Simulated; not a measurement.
# BaB: from a guess to a relaxed structure, part 2 of 2

Where does this trial cell of BaB go when cell and atoms are let free?

DFT PBE, scalar-relativistic, plane waves, PAW.

## Step 4: Final relaxation

The end of the coarse run is made exact in the group found at a tolerance of 0.06 Å and reduced to its primitive cell.

File input.yaml:

```yaml
crystal:
  lattice:
    - [3.666840522, 0.0, 0.0]
    - [0.0, 3.666840522, 0.0]
    - [0.0, 0.0, 3.666840522]
  atoms:
    - { symbol: Ba, position: [0.0, 0.0, 0.0] }
    - { symbol: B, position: [0.5, 0.5, 0.5] }
basis:
  ecutwfc: 420
kpoints:
  mp_grid: { grid: [16, 16, 16] }
hamiltonian:
  xc: pbe
scf:
  occupations: { method: gaussian, width: 0.1 }
output:
  forces: true
  stress: true
  eigenvalues: true
  write_density: true
  write_potential: true
  elf: true
  volumetric_format: npy
relax:
  adjacent_minimum: "off"
  f_tol: 0.01
  max_steps: 80
  cell: { stress_tol: 0.05 }
```

The run is started by

```bash
$ dft run input.yaml --threads 1 --pin off --max-ram 2048MiB --backend cpu --events-out ev --progress --plain --runs-dir out
```

Output, cut to the lines that bear on the results:

```text
Warning: RAYON_NUM_THREADS=1 ignored (pool sized by the plan → 1); use --threads N
[...]
Pseudopotentials: kind: paw
Pseudopotential: Ba, paw, valence charge 10, recommended cutoff 420 eV (normal), Ba.paw
Pseudopotential: B, paw, valence charge 3, recommended cutoff 420 eV (normal), B.paw
Functional definition: PBE
[...]
Crystal: 2 atoms, lattice volume = 49.303 Å³
Basis set: ecut = 420 eV, 949 PW (Γ), exchange–correlation on 50×50×50 points (8 copies of the dense FFT grid, shifted against one another)
Bands: 11, of which v1, the nominal top of the filled ones, is band 7 counted from 1 (6 counted from 0)
Symmetry: 48 space group operations
Space group: Pm-3m (ITA 221), of the structure as read, at distance tolerance 3.7e-5 Å
k-points: 165 of 4096
[...]
SCF iter   1: F=—  HF=-6103.385879 eV  |F-HF|=—  |Δ(HF+E_count)|=         —  Δρ=2.22e-3  dr2=5.53e-3  ethr=1.77e-3  ⟨swp⟩=7.2  Hψ=15151  notcnv=0
[...]
--- Stress (GPa, compression-positive) ---
       -0.000933       0.000000       0.000000
        0.000000      -0.000933      -0.000000
        0.000000      -0.000000      -0.000933
  P = ⅓ Tr σ = -0.0009 GPa (-0.009 kbar)
--- Band table (eV; the first three rows and the last of 165) ---
  k-point 0: bands = ["-19.0073", "-3.6629", "-3.6629", "-3.6629", "2.0474", "9.3482", "9.3482", "10.4535", "10.4535", "10.4535", "15.1291"]
[...]
--- Relaxed structure (3 steps of the walk, 3 accepted, 1 SCFs on fresh bases) ---
  F+E_penalty+E_count = -6103.38608172 eV   max|allowed force component| = 1.479e-31 eV/Å   (the final SCF, on the basis selected at the relaxed cell)
  cell:  # Å, volume = 50.0690 Å³
    - [3.6857254086583167, 6.018531076210112e-34, -6.419766481290786e-35]
    - [6.66050772433919e-34, 3.6857254086583167, -1.925929944387236e-34]
    - [-1.2839532962581572e-34, -1.925929944387236e-34, 3.6857254086583167]
  atoms:
    - { symbol: Ba, position: [-2.7355662366160436e-36, -1.6413397419672877e-36, -2.4879829985457694e-49] }
    - { symbol: B, position: [0.5, 0.5, 0.5] }
```

Wall time 13 s (1 thread of Intel Xeon 6975P-C (Granite Rapids), shared host); peak memory 0.47 GiB.

Step by step:

| step | energy from step 1 (eV/cell) | largest force component (eV/Å) | pressure (GPa) | volume (Å³) |
| --- | --- | --- | --- | --- |
| 1 | 0.0000 | 0.0000 | 0.56 | 49.30 |
| 2 | -0.0010 | 0.0000 | -0.19 | 50.33 |
| 3 | -0.0012 | 0.0000 | 0.00 | 50.07 |
| 4 | -0.0013 | 0.0000 | 0.00 | 50.07 |

Step 1 is the start. Step 4 repeats the geometry before it on a plane-wave basis chosen anew for that cell, so its energy need not be comparable with the rows above.

|  | before | after | change |
| --- | --- | --- | --- |
| a (Å) | 3.667 | 3.686 | +0.5 % |
| b (Å) | 3.667 | 3.686 | +0.5 % |
| c (Å) | 3.667 | 3.686 | +0.5 % |
| volume (Å³/atom) | 24.65 | 25.03 | +1.6 % |
| shortest distance (Å) | 3.176 | 3.192 | +0.5 % |
| space group (0.01 Å) | Pm-3m | Pm-3m | same |

The run keeps the 48 symmetry operations of the start, so it could not have lowered the symmetry.

Density in a lattice plane of the grid's cell (edges 3.69 and 3.69 Å, at 0.500 of the third edge), which holds B.

Ten even steps from ' ' (0.06 e/Å³) to '@' (0.57 e/Å³):
```
                                                
                                                
                ..................              
              ....::::::::::::::....            
          ....::::--==========--::::....        
        ....::--==++**######**++==--::....      
        ..::--==**##%%@@@@@@%%##**==--::..      
      ....::--++##@@@@@@@@@@@@@@##++--::....    
      ....::==**%%@@@@######@@@@%%**==::....    
      ....--==**%%@@@@**++**@@@@%%**==--....    
      ....::==**%%@@@@######@@@@%%**==::....    
      ....::--++##@@@@@@@@@@@@@@##++--::....    
        ..::--==**##%%@@@@@@%%##**==--::..      
        ....::--==++**######**++==--::....      
          ....::::--==========--::::....        
              ....::::::::::::::....            
                ..................              
                                                
                                                
                                                
```
Columns run along the first of these edges and rows up along the second, over one cell in 24 and 20 even steps from the bottom left corner. Atoms in the plane (fractional): B at (0.50, 0.50).

ELF in the same plane.

Ten even steps from '0' (0.01) to '9' (0.82):
```
000000122344544322100000
000001123556665532110000
000011345678887654311000
000123467899999876432100
111235678999999987653211
122356899999999999865322
234568999987778999986543
345679999864346899997654
445789998631013689998754
445789998620002689998754
445789998631013689998754
345679999864346899997654
234568999987778999986543
122356899999999999865322
111235678999999987653211
000123467899999876432100
000011345678887654311000
000001123556665532110000
000000122344544322100000
000000112334443321100000
```
Columns run along the first of these edges and rows up along the second, over one cell in 24 and 20 even steps from the bottom left corner. Atoms in the plane (fractional): B at (0.50, 0.50).

Both are smooth fields of the valence electrons: close to the nuclei they are not physical.

Outside the cores ELF peaks at 0.83 in the shell around B, 0.9 Å from B.

## Step 5: Changed: accuracy high, ecutwfc left out

File input.yaml:

```yaml
crystal:
  lattice:
    - [3.6857254087, 0.0, 0.0]
    - [0.0, 3.6857254087, 0.0]
    - [0.0, 0.0, 3.6857254087]
  atoms:
    - { symbol: Ba, position: [0.0, 0.0, 0.0] }
    - { symbol: B, position: [0.5, 0.5, 0.5] }
kpoints:
  mp_grid: { grid: [16, 16, 16] }
hamiltonian:
  xc: pbe
scf:
  occupations: { method: gaussian, width: 0.1 }
output:
  forces: true
  eigenvalues: true
  stress: true
accuracy: high
```

The run is started by

```bash
$ dft run input.yaml --threads 1 --pin off --max-ram 2048MiB --backend cpu --events-out ev --progress --plain --runs-dir out
```

Output, cut to the lines that bear on the results:

```text
Warning: RAYON_NUM_THREADS=1 ignored (pool sized by the plan → 1); use --threads N
[...]
[... 4 set-up lines as earlier in the session ...]
[...]
Crystal: 2 atoms, lattice volume = 50.069 Å³
Basis set: ecut = 420 eV, 949 PW (Γ), exchange–correlation on 60×60×60 points (8 copies of the dense FFT grid, shifted against one another)
Bands: 11, of which v1, the nominal top of the filled ones, is band 7 counted from 1 (6 counted from 0)
[... 2 set-up lines as earlier in the session ...]
k-points: 165 of 4096
[...]
SCF iter   1: F=—  HF=-6103.387149 eV  |F-HF|=—  |Δ(HF+E_count)|=         —  Δρ=2.20e-3  dr2=5.58e-3  ethr=1.77e-3  ⟨swp⟩=7.2  Hψ=15192  notcnv=0
[...]
SCF iter   8: F=-6103.386082 eV  HF=-6103.386082 eV  |F-HF|=9.09e-13  |Δ(HF+E_count)|=  3.46e-11  Δρ=1.99e-8  dr2=2.61e-13  ethr=1.00e-12  ⟨swp⟩=6.0  Hψ=7867  notcnv=0
[...]
SCF converged after 8 iterations
Free energy (F): -6103.386082 eV
[...]
E sigma→0 (E₀):  -6103.381382 eV
Entropy (-TS):   -0.009399 eV (-4.700 meV/atom)
Fermi energy:    8.610852 eV
[...]
--- Forces (eV/Å), atoms counted from 1 ---
  atom   1  Ba    -0.00000000     0.00000000     0.00000000
  atom   2  B      0.00000000     0.00000000     0.00000000
[...]
--- Stress (GPa, compression-positive) ---
       -0.000935      -0.000000       0.000000
        0.000000      -0.000935       0.000000
        0.000000      -0.000000      -0.000935
  P = ⅓ Tr σ = -0.0009 GPa (-0.009 kbar)
--- Band table (eV; the first three rows and the last of 165) ---
  k-point 0: bands = ["-19.0073", "-3.6629", "-3.6629", "-3.6629", "2.0474", "9.3482", "9.3482", "10.4535", "10.4535", "10.4535", "15.1291"]
[...]
```

Run time: 3.4 s. Hardware: 1 thread of Intel Xeon 6975P-C (Granite Rapids), shared host; peak memory 0.44 GiB.

```csv
run,ending,energy change,pressure (GPa),gap (eV),force (eV/Å),cycles,time
step 4,converged,0,0.0,0.00,0.00,-,13 s
variant,converged,0.0 meV/atom,0.0,0.00,0.00,8,3.4 s
```

The changed input (accuracy level) leaves the energy the same to the digits printed.

## Step 6: Results

What follows sums up all 2 parts. Changes of volume or cell count from the first structure of part 1.

| quantity | value |
| --- | --- |
| symmetry at the end (tolerance 0.05 Å) | space group Pm-3m (No. 221) |
| conventional cell | a = 3.686 Å, b = 3.686 Å, c = 3.686 Å, α = 90.00°, β = 90.00°, γ = 90.00° |
| volume | 25.03 Å³/atom |
| energy over the elements | +1.04 eV/atom |
| gap on the mesh | none (metal) |

In words: The symmetry goes from space group Amm2 (No. 38) to space group Pm-3m (No. 221), and the volume per atom grows by 28.5 % from the first guess. With a positive formation energy it can't be a ground state. No finished test with a distortion of lower symmetry is shown, so the end may be a saddle point.
